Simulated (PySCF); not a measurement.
# C7H9NO: reorganisation energies

Wanted: reorganisation energies for C7H9NO (`C=C/C(C=O)=C/C=C\N`).

Computed with PySCF 2.14.0 and routines of our own; the level stands in each step. Atoms count from 0.

## 1. The system as given

18 atoms, charge 0, multiplicity 1; geometry from: GFN2-xTB.

## 2. Geometry optimisation at HF/def2-SV(P)

The job: settings as JSON, then the geometry in Å.

```
{"job": {"xc": "HF", "basis": "def2-SV(P)", "grid": 1, "kind": "geom"}, "charge": 0, "multiplicity": 1}
C      3.248149     0.403600     0.380052
C      1.963987     0.670929     0.160162
C      0.964669    -0.192808    -0.452157
C      1.400637    -1.366992    -1.190344
O      0.706669    -2.244420    -1.661090
C     -0.356058     0.163969    -0.338552
C     -1.469102    -0.529781    -0.865797
C     -2.764985    -0.148472    -0.731254
N     -3.225233     0.966582    -0.111254
H      3.890865     1.128714     0.849986
H      3.711111    -0.531137     0.115710
H      1.581155     1.631289     0.489615
H      2.496937    -1.415516    -1.330535
H     -0.555641     1.081130     0.209362
H     -1.268624    -1.432459    -1.417875
H     -3.538823    -0.751473    -1.186470
H     -4.204111     1.056185     0.090251
H     -2.590361     1.516978     0.440505
```

Command:

```
> OMP_NUM_THREADS=1 python excited_run.py task.json out
```

One launch serves the whole session: the jobs run in the order shown.

What it wrote:

```text
step   0  E = -399.23076059  max force = 0.038154
step   1  E = -399.23429437  max force = 0.010887
step   2  E = -399.23186890  max force = 0.012406
step   3  E = -399.23403666  max force = 0.006150
step   4  E = -399.23467551  max force = 0.004007
step   5  E = -399.23450165  max force = 0.006725
step   6  E = -399.23488711  max force = 0.002582
step   7  E = -399.23500180  max force = 0.002768
step   8  E = -399.23506924  max force = 0.001519
step   9  E = -399.23513488  max force = 0.001869
step  10  E = -399.23516299  max force = 0.001597
step  11  E = -399.23522173  max force = 0.001063
step  12  E = -399.23520479  max force = 0.002888
step  13  E = -399.23525245  max force = 0.000925
step  14  E = -399.23525662  max force = 0.000608
step  15  E = -399.23526085  max force = 0.000462
step  16  E = -399.23526111  max force = 0.000580
step  17  E = -399.23526434  max force = 0.000363
optimisation converged
```

Wall time 2.2 min (1 thread of Arm Neoverse N1, shared host); peak memory 0.57 GiB.

Relaxation path: (the energy doesn't fall at every step)

```tsv
step	energy from step 0 (eV)	largest force component (eV/Å)
0	0.0000	1.9620
1	-0.0962	0.5598
2	-0.0302	0.6379
3	-0.0891	0.3162
4	-0.1065	0.2060
5	-0.1018	0.3458
6	-0.1123	0.1328
7	-0.1154	0.1423
8	-0.1172	0.0781
9	-0.1190	0.0961
10	-0.1198	0.0821
11	-0.1214	0.0547
12	-0.1209	0.1485
13	-0.1222	0.0476
14	-0.1223	0.0313
15	-0.1225	0.0238
16	-0.1225	0.0298
17	-0.1226	0.0187
```

Bond lengths before and after, largest changes first:

```tsv
bond	before (Å)	after (Å)	change (Å)
C5–C6	1.414	1.447	+0.034
C2–C3	1.454	1.485	+0.031
C3–O4	1.214	1.189	-0.025
C1–C2	1.456	1.479	+0.023
C2–C5	1.373	1.353	-0.020
C6–C7	1.358	1.347	-0.010
C7–N8	1.356	1.366	+0.010
C3–H12	1.106	1.099	-0.007
```

The end geometry stands in the next job.

```tsv
at the end point	value
point group (found at 0.08 Å tolerance)	C1
rotational constants (GHz)	2.731, 0.885, 0.669
dipole moment (D)	4.67
```

## 3. Relaxation of an ion (C7H9NO+ (doublet)): UKS HF/def2-SV(P)

The job: settings as JSON, then the geometry in Å.

```
{"job": {"kind": "ionopt", "ions": [1], "xc": "HF", "basis": "def2-SV(P)", "grid": 1}, "charge": 1, "multiplicity": 2}
C      3.260598     0.415164     0.422159
C      1.959594     0.621152     0.239421
C      0.961803    -0.235074    -0.437188
C      1.430558    -1.433281    -1.178739
O      0.745268    -2.259638    -1.689213
C     -0.342388     0.119708    -0.373888
C     -1.506691    -0.526956    -0.939821
C     -2.764336    -0.064841    -0.798009
N     -3.209545     1.055853    -0.156087
H      3.857071     1.150769     0.949333
H      3.788286    -0.465388     0.077114
H      1.548360     1.539659     0.647147
H      2.522562    -1.529220    -1.256615
H     -0.536704     1.032907     0.180625
H     -1.369988    -1.427454    -1.512821
H     -3.560005    -0.622508    -1.277286
H     -4.181626     1.104439     0.068091
H     -2.612043     1.530212     0.488853
```

With the program's defaults for keys left out, this is: UKS HF/def2-SV(P) geometry optimisation of the ion from the geometry of its parent, gas phase.

What it wrote:

```text
step       E/Eh        max force   <S^2>
  0    -399.00371790   0.103111   1.2167
  1    -399.02692008   0.013063   1.2896
  2    -399.02737478   0.009300   1.2846
  3    -399.02897896   0.004627   1.2907
  4    -399.02766694   0.012140   1.2866
  5    -399.02870039   0.007603   1.2871
  6    -399.02922474   0.003748   1.2870
  7    -399.02929169   0.002430   1.2887
  8    -399.02938419   0.002042   1.2882
  9    -399.02944945   0.001481   1.2859
 10    -399.02951889   0.001076   1.2873
 11    -399.02951645   0.002474   1.2874
 12    -399.02956630   0.000597   1.2868
 13    -399.02956714   0.001409   1.2885
 14    -399.02958455   0.000537   1.2876
 15    -399.02958782   0.000496   1.2877
 16    -399.02959417   0.000225   1.2877
optimisation converged
```

Run time: 3.5 min. Hardware: 1 thread of Arm Neoverse N1, shared host; peak memory 0.57 GiB.

From this job:

```tsv
quantity	value
geometry moved (RMSD)	0.122 Å
⟨S²⟩	1.288
```

Bonds that changed most:

```tsv
bond	start (Å)	end (Å)
C6–C7	1.347	1.428
C2–C5	1.353	1.430
C7–N8	1.366	1.293
C5–C6	1.447	1.385
C1–C2	1.479	1.428
C0–C1	1.330	1.378
```

Mulliken spin populations:

C0 0.93; C1 -0.77; C2 0.93; C3 -0.42; O4 0.35; C5 -0.76; C6 0.67; C7 -0.09; N8 0.24; H9 -0.07; H10 -0.06; H11 0.05; H12 0.02; H13 0.04; H14 -0.04; H15 0.00; H16 -0.02; H17 -0.02

## 4. Reorganisation energies: UKS HF/def2-SV(P)

The job, as its differences from that of step 3:

```diff
@@ -1,2 +1,2 @@
-{"job": {"kind": "ionopt", "ions": [1], "xc": "HF", "basis": "def2-SV(P)", "grid": 1}, "charge": 1, "multiplicity": 2}
+{"job": {"kind": "reorg", "ions": [1, -1], "xc": "HF", "basis": "def2-SV(P)", "grid": 1}, "charge": 0, "multiplicity": 1}
 C      3.260598     0.415164     0.422159
```

With the program's defaults for keys left out, this is: UKS HF/def2-SV(P) four-point reorganisation energy, gas phase.

What it wrote:

```text
final grid: 68808 points
cycle   1  E = -399.0349103528  dE =  2.307e+00  |g| = 8.149e-01  |ddm| = 4.400e+00
cycle   2  E = -399.1683244486  dE = -1.334e-01  |g| = 5.665e-01  |ddm| = 1.588e+00
cycle   3  E = -399.2296939732  dE = -6.137e-02  |g| = 1.059e-01  |ddm| = 7.528e-01
cycle   4  E = -399.2345321397  dE = -4.838e-03  |g| = 3.155e-02  |ddm| = 2.197e-01
cycle   5  E = -399.2350587987  dE = -5.267e-04  |g| = 1.434e-02  |ddm| = 6.401e-02
cycle   6  E = -399.2352217781  dE = -1.630e-04  |g| = 5.832e-03  |ddm| = 4.471e-02
cycle   7  E = -399.2352604333  dE = -3.866e-05  |g| = 2.231e-03  |ddm| = 2.705e-02
cycle   8  E = -399.2352637742  dE = -3.341e-06  |g| = 7.959e-04  |ddm| = 7.543e-03
cycle   9  E = -399.2352642604  dE = -4.861e-07  |g| = 2.745e-04  |ddm| = 2.615e-03
cycle  10  E = -399.2352643326  dE = -7.218e-08  |g| = 1.128e-04  |ddm| = 8.888e-04
cycle  11  E = -399.2352643416  dE = -9.022e-09  |g| = 2.617e-05  |ddm| = 3.758e-04
cycle  12  E = -399.2352643422  dE = -5.750e-10  |g| = 1.336e-05  |ddm| = 8.021e-05
converged SCF energy = -399.2352643422

hole transfer: vertical 6.2200 eV, relaxation of the ion converged
  adiabatic 5.5966 eV, lambda(ion) 0.6234, lambda(parent) 0.5294, total 1.1528 eV

electron transfer: vertical -0.7997 eV, relaxation of the ion skipped
```

Run time: 18 s. Hardware: 1 thread of Arm Neoverse N1, shared host; peak memory 0.64 GiB.

## 5. Results

| quantity | value |
| --- | --- |
| point group | C1 |
| rotational constants (main isotopes) | 2.73, 0.88, 0.67 GHz |
| geometry moved (RMSD) (step 3, UKS HF/def2-SV(P)) | 0.122 Å |
| hole reorganisation energy (step 4, UKS HF/def2-SV(P)) | 1.1528 eV |

Over 17 steps the energy fell by 0.123 eV; of the bonds of the start, C5–C6 changed most, 1.414 to 1.447 Å. No frequency check was run at this level, so the end point may be a saddle. In step 3 the state is spin-contaminated. In step 3 (relaxation of an ion), among the bonds C6–C7 changes most, from 1.347 to 1.428 Å. In step 4 the cation is spin-contaminated.
